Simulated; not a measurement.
# CCSD/6-31G(d) (spherical functions) run of C6H4F2 (1,2-difluorobenzene)

Aim: the electronic atomisation energy of C6H4F2 (1,2-difluorobenzene) at CCSD/6-31G* (spherical functions), from 4 runs. 

Program for the calculation: unnamed code.

44 further runs of the same task are left out: 44 set aside as unsound or not needed. Runs told in other sessions of the task aren't counted.

### 1 The system as given

C6H4F2: 12 atoms, total charge 0, spin state singlet. As SMILES, `Fc1ccccc1F`. Geometry: relaxed at PBE0-D4/def2-TZVP.

Bond lengths: F1–C2 1.332 Å, C2–C3 1.379 Å, C3–C4 1.388 Å, C4–C5 1.386 Å, C5–C6 1.388 Å, C2–C7 1.387 Å, C6–C7 1.379 Å, C7–F8 1.332 Å, C3–H9 1.083 Å, C4–H10 1.083 Å, C5–H11 1.083 Å, C6–H12 1.083 Å. Some angles: F1–C2–C3 120.4°, F1–C2–C7 119.2°, C3–C2–C7 120.4°, C2–C3–C4 119.4°, C3–C4–C5 120.2°, C4–C5–C6 120.2°, C5–C6–C7 119.4°, C2–C7–C6 120.4°, C2–C7–F8 119.2°, C6–C7–F8 120.4°.

### 2 A single-point energy at CCSD/6-31G(d) (spherical functions)

The input, run.yaml:

```yaml
crystal:
  periodic: [false, false, false]
  atoms:
    - {symbol: F, position_ang: [0.529800, -1.275780, 2.289700]}
    - {symbol: C, position_ang: [0.281210, -0.624590, 1.154620]}
    - {symbol: C, position_ang: [0.959140, 0.538320, 0.853380]}
    - {symbol: C, position_ang: [0.682690, 1.198640, -0.335280]}
    - {symbol: C, position_ang: [-0.266080, 0.692850, -1.210110]}
    - {symbol: C, position_ang: [-0.945740, -0.477280, -0.903200]}
    - {symbol: C, position_ang: [-0.667800, -1.130620, 0.279420]}
    - {symbol: F, position_ang: [-1.307580, -2.255390, 0.595380]}
    - {symbol: H, position_ang: [1.695040, 0.909930, 1.555870]}
    - {symbol: H, position_ang: [1.213360, 2.111870, -0.574460]}
    - {symbol: H, position_ang: [-0.482110, 1.207920, -2.137930]}
    - {symbol: H, position_ang: [-1.691930, -0.895860, -1.567390]}
basis:
  gaussian: {orbitals: 6-31G_st_-spherical.json}
total_charge: 0
magnetization: {spin_polarized: false, initial_magnetization: 0}
correlation: {method: ccsd, frozen_orbitals: {C: 1, F: 1, H: 0}}
accuracy: high
scf: {omitted_lower_state_checks: [cluster_reference, increment]}
```

The basis set 6-31G* is read from a file made from the Basis Set Exchange's data (not shown).

The run is started by

```
$ dft run run.yaml --threads 1 --pin off --max-ram 3480MiB --events-out events.jsonl --progress --plain --runs-dir runs
```

The program printed, shortened:

```text
Warning: RAYON_NUM_THREADS=1 ignored (pool sized by the plan → 1); use --threads N
Functional definition: HF
  name "HF"
[...]
2911 factors; integrals over basis functions are off by at most 7.6e-9 eV
[...]
mean field -11657.23360922 eV, -428.3954335821 hartree, gradient 8.7e-8 eV, S^2 0.000000; 0 other end points of the search recorded, 0 dependent functions left out; unrestricted orbitals would lower it
8 core orbitals not correlated: weight in the atoms' cores, before any rotation towards them, 1.000 or more for the frozen orbitals, at most 0.000 for the correlated occupied ones
reference -11657.23360922 eV, -428.3954335821 hartree; 21, 21 occupied and 91, 91 virtual orbitals, 2911 factors
second order -29.34255980 eV of doubles, -0.00000000 eV of singles
cycle   1  -29.23119180 eV  change    1.1e-1 eV  update   1.3e-1
[...]
cycle  24  -30.21099422 eV  change    1.3e-9 eV  update   1.5e-9
Total energy: -11687.44460344 eV, -429.5056671420 hartree
Checks for a lower state left out: cluster_reference, increment
```

It took 45 s on 1 thread of Intel Xeon 6975P-C (Granite Rapids), shared host; peak memory 1.4 GiB.

### 3 The C atom, same level

The input, job.yaml:

```yaml
crystal:
  periodic: [false, false, false]
  atoms:
    - {symbol: C, position_ang: [0.000000, 0.000000, 0.000000]}
basis:
  gaussian:
    orbitals: 6-31G_st_-spherical.json
magnetization:
  spin_polarized: true
  initial_magnetization: 2
correlation:
  method: ccsd
  frozen_orbitals: {C: 1}
accuracy: high
scf:
  omitted_lower_state_checks: [cluster_reference, increment]
```

The basis set 6-31G* is read from a file made from the Basis Set Exchange's data (not shown).

The run is started by

```
$ dft run job.yaml --threads 1 --pin off --max-ram 3480MiB --events-out events.jsonl --progress --plain --runs-dir runs
```

The program printed, shortened:

```text
Warning: RAYON_NUM_THREADS=1 ignored (pool sized by the plan → 1); use --threads N
[... 2 set-up lines as earlier in the session ...]
[...]
96 factors; integrals over basis functions are off by at most 1.1e-9 eV
[...]
mean field -1025.34072536 eV, -37.6805766559 hartree, gradient 9.8e-8 eV, S^2 2.004711; 3 other end points of the search recorded, 0 dependent functions left out
1 core orbitals not correlated: weight in the atoms' cores, before any rotation towards them, 1.000 or more for the frozen orbitals, at most 0.000 for the correlated occupied ones
reference -1025.34072536 eV, -37.6805766559 hartree; 3, 1 occupied and 10, 12 virtual orbitals, 96 factors
second order -1.38407350 eV of doubles, -0.00000000 eV of singles
cycle   1  -1.72644698 eV  change   -3.4e-1 eV  update   4.3e-2
[...]
cycle  14  -1.89880599 eV  change   3.9e-10 eV  update  3.2e-10
Total energy: -1027.23953135 eV, -37.7503564890 hartree
Checks for a lower state left out: cluster_reference, increment
```

Run time: 0.12 s. Hardware: 1 thread of Intel Xeon 6975P-C (Granite Rapids), shared host.

### 4 The F atom

The input, input.yaml:

```yaml
crystal:
  periodic: [false, false, false]
  atoms:
    - {symbol: F, position_ang: [0.000000, 0.000000, 0.000000]}
basis:
  gaussian: {orbitals: 6-31G_st_-spherical.json}
scf: {omitted_lower_state_checks: [cluster_reference, increment]}
accuracy: high
magnetization: {spin_polarized: true, initial_magnetization: 1}
correlation: {method: ccsd, frozen_orbitals: {F: 1}}
```

The basis set 6-31G* is read from a file made from the Basis Set Exchange's data (not shown).

Run the same way, it converges to -99.49567 Eh (log not shown).

### 5 The H atom: the energy at UHF/6-31G(d) (spherical functions)

The input, molecule.yaml:

```yaml
crystal:
  periodic: [false, false, false]
  atoms:
    - symbol: H
      position_ang: [0.000000, 0.000000, 0.000000]
basis:
  gaussian: {orbitals: "6-31G*"}
magnetization: {spin_polarized: true, initial_magnetization: 1}
hamiltonian: {xc: hf}
accuracy: high
```

Run the same way, it converges to -0.49823 Eh (log not shown).

### 6 Outcome

At CCSD/6-31G* (spherical functions), 8 core orbitals frozen:

| quantity | value |
| --- | --- |
| molecule: total energy | -429.50567 Eh |
| molecule: correlation energy (8 core orbitals frozen) | -1110.2 mEh |
| molecule: T1 diagnostic | 0.012 |
| C atom: total energy | -37.75036 Eh |
| C atom: correlation energy (1 core orbital frozen) | -69.8 mEh |
| C atom: ⟨S²⟩ of the reference determinant | 2.005 |
| C atom: T1 diagnostic | 0.006 |
| F atom: total energy | -99.49567 Eh |
| F atom: correlation energy (1 core orbital frozen) | -132.3 mEh |
| F atom: ⟨S²⟩ of the reference determinant | 0.753 |
| F atom: T1 diagnostic | 0.005 |
| H atom: total energy | -0.49823 Eh |
| H atom: ⟨S²⟩ | 0.750 |
| electronic atomisation energy | 54.947 eV |

Taking the molecule apart into free atoms costs 54.95 eV (1267 kcal/mol), before zero-point energy and without spin-orbit coupling. The restricted solution (molecule) is unstable to spin breaking: an unrestricted one lies lower.
